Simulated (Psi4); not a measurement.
**InF (SMILES [F][In]) at B3LYP/def2-SVP (core potential, sweep point 6)**

Aim: the vertical electron affinity of InF at B3LYP/def2-SVP (core potential, sweep point 6), from 2 runs. 

The calculation is run with Psi4 1.11.

4 further runs of the same task are left out: 4 set aside as unsound or not needed.

## 1. The structure to begin with

InF has 2 atoms, charge 0, and is taken as a singlet. SMILES: `[F][In]`. The shape comes from GFN2-xTB, which is rough for such elements, and wasn't checked as a minimum.

Bond lengths: F1–In2 2.025 Å.

## 2. The energy at B3LYP/def2-SVP (core potential, sweep point 6)

job.in

```
memory 1600 MB

molecule geom {
  0 1
  F      0.000000     0.000000     0.000000
  In     0.000000     0.000000     2.025490
  units angstrom
  symmetry c1
}

set basis def2-SVP
set puream true
set scf_type pk
set dft_radial_points 99
set dft_spherical_points 590

energy('b3lyp')
```

Launch:

```
$ psi4 -n 1 job.in job.out
```

job.out:

```text
[...]
    !!!  WARNING: ECP capability is in beta. Please check occupations closely.  !!!
[...]
  Running in c1 symmetry.
[...]
  Nuclear repulsion =   49.377924757283438
[...]
  Multiplicity = 1
[...]
  Nalpha       = 15
  Nbeta        = 15
[...]
    Number of basis functions: 40
[...]
   @RKS iter   1:  -289.87541341838767   -1.10721e+00   1.49797e-02 DIIS/ADIIS
[...]
   @RKS iter   8:  -290.01895218703385   -2.44422e-08   7.07781e-07 DIIS
[...]
    Orbital Energies [Eh]
    ---------------------
    Doubly Occupied:
       1A    -24.577500     2A     -4.666887     3A     -3.071555
       4A     -3.071555     5A     -3.063065     6A     -1.027763
       7A     -0.760119     8A     -0.760119     9A     -0.753116
      10A     -0.753116    11A     -0.747774    12A     -0.384650
      13A     -0.315899    14A     -0.315899    15A     -0.266456
[...]
  @RKS Final Energy:  -290.01895218703385
   => Energetics <=
    Nuclear Repulsion Energy =             49.3779247572834379
    One-Electron Energy =                -574.0315349133333029
    Two-Electron Energy =                 256.7538708210861955
    DFT Exchange-Correlation Energy =     -22.1192128520702624
    Empirical Dispersion Energy =           0.0000000000000000
    VV10 Nonlocal Energy =                  0.0000000000000000
    Total Energy =                       -290.0189521870338467
[...]
 Multipole Moments:
 ------------------------------------------------------------------------------------
     Multipole            Electronic (a.u.)      Nuclear  (a.u.)        Total (a.u.)
 ------------------------------------------------------------------------------------
 L = 1.  Multiply by 2.5417464519 to convert [e a0] to [Debye]
 Dipole X            :          0.0000000            0.0000000            0.0000000
 Dipole Y            :          0.0000000            0.0000000            0.0000000
 Dipole Z            :         19.3341303          -18.1564068            1.1777235
 Magnitude           :                                                    1.1777235
[...]
```

Run time: 2.4 s. Hardware: 1 thread of AMD EPYC 9R14 (Zen 4), shared host; peak memory 0.33 GiB.

## 3. The doublet anion

input.dat

```
memory 1.6 GB

molecule geom {
  -1 2
  F      0.000000     0.000000     0.000000
  In     0.000000     0.000000     2.025490
  units angstrom
  symmetry c1
}

set {
  basis def2-SVP
  reference uks
  puream true
  scf_type pk
  dft_radial_points 99
  dft_spherical_points 590
  maxiter 150
}

energy('b3lyp')
```

Launch:

```
$ psi4 -n 1 input.dat output.dat
```

output.dat:

```text
[...]
    !!!  WARNING: ECP capability is in beta. Please check occupations closely.  !!!
[...]
  Running in c1 symmetry.
[...]
  Nuclear repulsion =   49.377924757283438
[...]
  Multiplicity = 2
[...]
  Nalpha       = 16
  Nbeta        = 15
[...]
    Number of basis functions: 40
[...]
   @UKS iter   1:  -289.81395632898699   -1.04576e+00   1.60664e-02 DIIS/ADIIS
[...]
   @UKS iter   9:  -290.00733129937623   -3.12741e-09   2.88415e-07 DIIS
[...]
   @S^2 Observed:                7.514909251E-01
[...]
    Orbital Energies [Eh]
    ---------------------
    Alpha Occupied:
       1A    -24.365586     2A     -4.427133     3A     -2.833638
       4A     -2.827175     5A     -2.825439     6A     -0.820885
       7A     -0.519299     8A     -0.517929     9A     -0.517187
      10A     -0.511189    11A     -0.509592    12A     -0.172912
      13A     -0.115193    14A     -0.111889    15A     -0.055570
      16A      0.086411
    Alpha Virtual:
      17A      0.128409    18A      0.188606    19A      0.332246
      20A      0.361514    21A      0.363516    22A      0.431167
      23A      0.541536    24A      0.543395    25A      0.584619
[...]
  @UKS Final Energy:  -290.00733129937623
   => Energetics <=
    Nuclear Repulsion Energy =             49.3779247572834379
    One-Electron Energy =                -580.8407455476678933
    Two-Electron Energy =                 263.7281531143519828
    DFT Exchange-Correlation Energy =     -22.2726636233437070
    Empirical Dispersion Energy =           0.0000000000000000
    VV10 Nonlocal Energy =                  0.0000000000000000
    Total Energy =                       -290.0073312993762329
[...]
 Multipole Moments:
 ------------------------------------------------------------------------------------
     Multipole            Electronic (a.u.)      Nuclear  (a.u.)        Total (a.u.)
 ------------------------------------------------------------------------------------
 L = 1.  Multiply by 2.5417464519 to convert [e a0] to [Debye]
 Dipole X            :          0.0000000            0.0000000            0.0000000
 Dipole Y            :         -0.0000000            0.0000000           -0.0000000
 Dipole Z            :         18.7151389          -18.1564068            0.5587321
 Magnitude           :                                                    0.5587321
[...]
```

It took 3.6 s on 1 thread of AMD EPYC 9R14 (Zen 4), shared host; peak memory 0.33 GiB.

## 4. Results

Level: B3LYP/def2-SVP (core potential, sweep point 6).

```
                                         quantity          value
                        singlet InF: total energy  -290.01895 Eh
                       singlet InF: dipole moment         2.99 D
                         singlet InF: HOMO energy       -7.25 eV
                         singlet InF: LUMO energy       -1.73 eV
                       singlet InF: HOMO–LUMO gap        5.52 eV
                      doublet anion: total energy  -290.00733 Eh
doublet anion: HOMO energy (highest over α and β)        2.35 eV
 doublet anion: LUMO energy (lowest over α and β)        3.49 eV
                              doublet anion: ⟨S²⟩          0.751
vertical electron affinity (to the doublet anion)      -0.316 eV
```

What this shows: The anion lies 0.32 eV (30.5 kJ/mol) above the neutral: the electron isn't bound at this level, and such a value depends on the basis. Without diffuse functions anions come out too high. The HOMO (doublet anion) lies at positive energy, 2.35 eV; only total energies tell whether the electron is bound.
